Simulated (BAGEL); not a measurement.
# HF/cc-pVDZ (density fitting with qzvpp-jkfit) run of GeHClF2 (SMILES [F][GeH]([F])[Cl])

What is the energy change on altering one bond length of GeHClF2 at HF/cc-pVDZ (density fitting with qzvpp-jkfit)? 

The calculation is run with BAGEL 1.2.2.

3 further runs of the same task are left out: 3 that didn't finish.

### 1 The structure to begin with

GeHClF2 has 5 atoms, charge 0, and is taken as a singlet. As SMILES, `[F][GeH]([F])[Cl]`. The coordinates come from a PBE0-D4/def2-TZVP relaxation.

Bond lengths: F1–Ge2 1.713 Å, Ge2–F3 1.713 Å, Ge2–Cl4 2.109 Å, Ge2–H5 1.520 Å. Angles: F1–Ge2–F3 105.2°, F1–Ge2–Cl4 107.8°, F3–Ge2–Cl4 107.8°, F1–Ge2–H5 110.6°, F3–Ge2–H5 110.6°, Cl4–Ge2–H5 114.3°.

### 2 A single-point energy at HF/cc-pVDZ (density fitting with qzvpp-jkfit)

Input file hf.json:

```json
{ "bagel": [

{
  "title": "molecule",
  "basis": "cc-pvdz.json",
  "df_basis": "qzvpp-jkfit",
  "angstrom": true,
  "geometry": [
    { "atom": "F", "xyz": [       1.537600,       0.699700,      -0.229900 ] },
    { "atom": "Ge", "xyz": [       0.016700,      -0.011800,       0.110900 ] },
    { "atom": "F", "xyz": [      -1.125600,       1.248800,      -0.092800 ] },
    { "atom": "Cl", "xyz": [      -0.360000,      -1.470300,      -1.365500 ] },
    { "atom": "H", "xyz": [      -0.018800,      -0.539900,       1.536000 ] }
  ]
},

{
  "title": "hf",
  "charge": 0
},

{
  "title": "print",
  "file": "orbitals.molden",
  "orbitals": true
}

]}
```

The basis set cc-pVDZ is read from a file made from the Basis Set Exchange's data (not shown).

On the command line:

```sh
$ BAGEL_NUM_THREADS=1 BAGEL hf.json > hf.out
```

What it wrote:

```text
* using 1 threads per process

  ===============================================================
  ===============================================================

  *** Geometry ***

  { "atom" : "F", "xyz" : [      2.905643,      1.322241,     -0.434448 ] },
  { "atom" : "Ge", "xyz" : [      0.031558,     -0.022299,      0.209571 ] },
  { "atom" : "F", "xyz" : [     -2.127076,      2.359890,     -0.175367 ] },
  { "atom" : "Cl", "xyz" : [     -0.680301,     -2.778464,     -2.580421 ] },
  { "atom" : "H", "xyz" : [     -0.035527,     -1.020263,      2.902619 ] },

  Number of auxiliary basis functions:      566

  Since a DF basis is specified, we compute 2- and 3-index integrals:
    o Being stored without compression. Storage requirement is 0.028 GB

  Number of basis functions:       78
  Number of electrons      :       68

    * METHOD: MOLECULE                             0.29

  *** RHF ***

  === Nuclear Repulsion ===
   400.0452952271

      * DIIS with orbital gradients will be used.

  === RHF iteration (cc-pvdz.json) ===
      0      -2734.16398714          0.01732673           0.13
      1      -2734.31467804          0.01196741           0.13
      2      -2734.41897387          0.00081858           0.13
      3      -2734.41982735          0.00027283           0.13
      4      -2734.41992417          0.00006508           0.10
      5      -2734.41993083          0.00001681           0.09
      6      -2734.41993135          0.00000372           0.12
      7      -2734.41993137          0.00000074           0.13
      8      -2734.41993137          0.00000026           0.13
      9      -2734.41993137          0.00000009           0.13
     10      -2734.41993137          0.00000003           0.13
     11      -2734.41993137          0.00000001           0.13
    * SCF iteration converged.

    * Permanent dipole moment:
           (    0.094791,     0.650215,    -0.763835) a.u.

    * METHOD: HF                                   1.76

    * METHOD: PRINT                                0.01

  ===============================================================
```

Run time: 2.2 s. Hardware: 1 thread of Arm Neoverse V2, shared host; peak memory 0.14 GiB.

### 3 The distorted shape, same level

Input file input.json:

```json
{ "bagel": [

{
  "title": "molecule",
  "basis": "cc-pvdz.json",
  "df_basis": "qzvpp-jkfit",
  "angstrom": true,
  "geometry": [
    { "atom": "F", "xyz": [       2.298049,       1.055450,      -0.400300 ] },
    { "atom": "Ge", "xyz": [       0.016700,      -0.011800,       0.110900 ] },
    { "atom": "F", "xyz": [      -1.125600,       1.248800,      -0.092800 ] },
    { "atom": "Cl", "xyz": [      -0.360000,      -1.470300,      -1.365500 ] },
    { "atom": "H", "xyz": [      -0.018800,      -0.539900,       1.536000 ] }
  ]
},

{ "title": "hf" },

{ "title": "print", "file": "orbitals.molden", "orbitals": true }

]}
```

The basis set cc-pVDZ is read from a file made from the Basis Set Exchange's data (not shown).

On the command line:

```sh
$ BAGEL_NUM_THREADS=1 BAGEL input.json > input.out
```

What it wrote:

```text
* using 1 threads per process

  ===============================================================
  ===============================================================

  *** Geometry ***

  { "atom" : "F", "xyz" : [      4.342683,      1.994511,     -0.756457 ] },
  { "atom" : "Ge", "xyz" : [      0.031558,     -0.022299,      0.209571 ] },
  { "atom" : "F", "xyz" : [     -2.127076,      2.359890,     -0.175367 ] },
  { "atom" : "Cl", "xyz" : [     -0.680301,     -2.778464,     -2.580421 ] },
  { "atom" : "H", "xyz" : [     -0.035527,     -1.020263,      2.902619 ] },

  Number of auxiliary basis functions:      566

  Since a DF basis is specified, we compute 2- and 3-index integrals:
    o Being stored without compression. Storage requirement is 0.028 GB

  Number of basis functions:       78
  Number of electrons      :       68

    * METHOD: MOLECULE                             0.33

  *** RHF ***

  === Nuclear Repulsion ===
   361.9277387246

      * DIIS with orbital gradients will be used.

  === RHF iteration (cc-pvdz.json) ===
      0      -2733.90398161          0.01915945           0.10
      1      -2733.96408086          0.01999025           0.13
      2      -2734.27115898          0.00216313           0.13
      3      -2734.27527253          0.00092507           0.13
      4      -2734.27633776          0.00029922           0.13
      5      -2734.27648173          0.00008318           0.13
      6      -2734.27649694          0.00003520           0.13
      7      -2734.27650020          0.00001579           0.12
      8      -2734.27650057          0.00000840           0.09
      9      -2734.27650068          0.00000320           0.10
     10      -2734.27650070          0.00000201           0.13
     11      -2734.27650071          0.00000115           0.13
     12      -2734.27650071          0.00000046           0.13
     13      -2734.27650071          0.00000023           0.13
     14      -2734.27650071          0.00000013           0.13
     15      -2734.27650071          0.00000006           0.13
     16      -2734.27650071          0.00000002           0.12
     17      -2734.27650071          0.00000001           0.09
     18      -2734.27650071          0.00000001           0.10
    * SCF iteration converged.

    * Permanent dipole moment:
           (    1.485341,     1.408584,    -0.979802) a.u.

    * METHOD: HF                                   2.54

    * METHOD: PRINT                                0.01

  ===============================================================
```

Wall time 3.3 s (1 thread of Arm Neoverse V2, shared host); peak memory 0.14 GiB.

### 4 Results

At HF/cc-pVDZ (density fitting with qzvpp-jkfit):

| quantity | value |
| --- | --- |
| first shape: total energy | -2734.41993 Eh |
| first shape: dipole moment | 2.56 D |
| first shape: HOMO energy | -13.46 eV |
| first shape: LUMO energy | 3.34 eV |
| first shape: HOMO–LUMO gap | 16.80 eV |
| distorted shape: total energy | -2734.27650 Eh |
| distorted shape: dipole moment | 5.77 D |
| distorted shape: HOMO energy | -12.44 eV |
| distorted shape: LUMO energy | -0.52 eV |
| distorted shape: HOMO–LUMO gap | 11.92 eV |
| energy change with the F1–Ge2 bond stretched from 1.713 to 2.570 Å | 3.903 eV |

In words: With the F1–Ge2 bond stretched from 1.713 to 2.570 Å the energy rises by 3.90 eV (377 kJ/mol). The first shape isn't relaxed at this level, so the change isn't measured from a minimum.
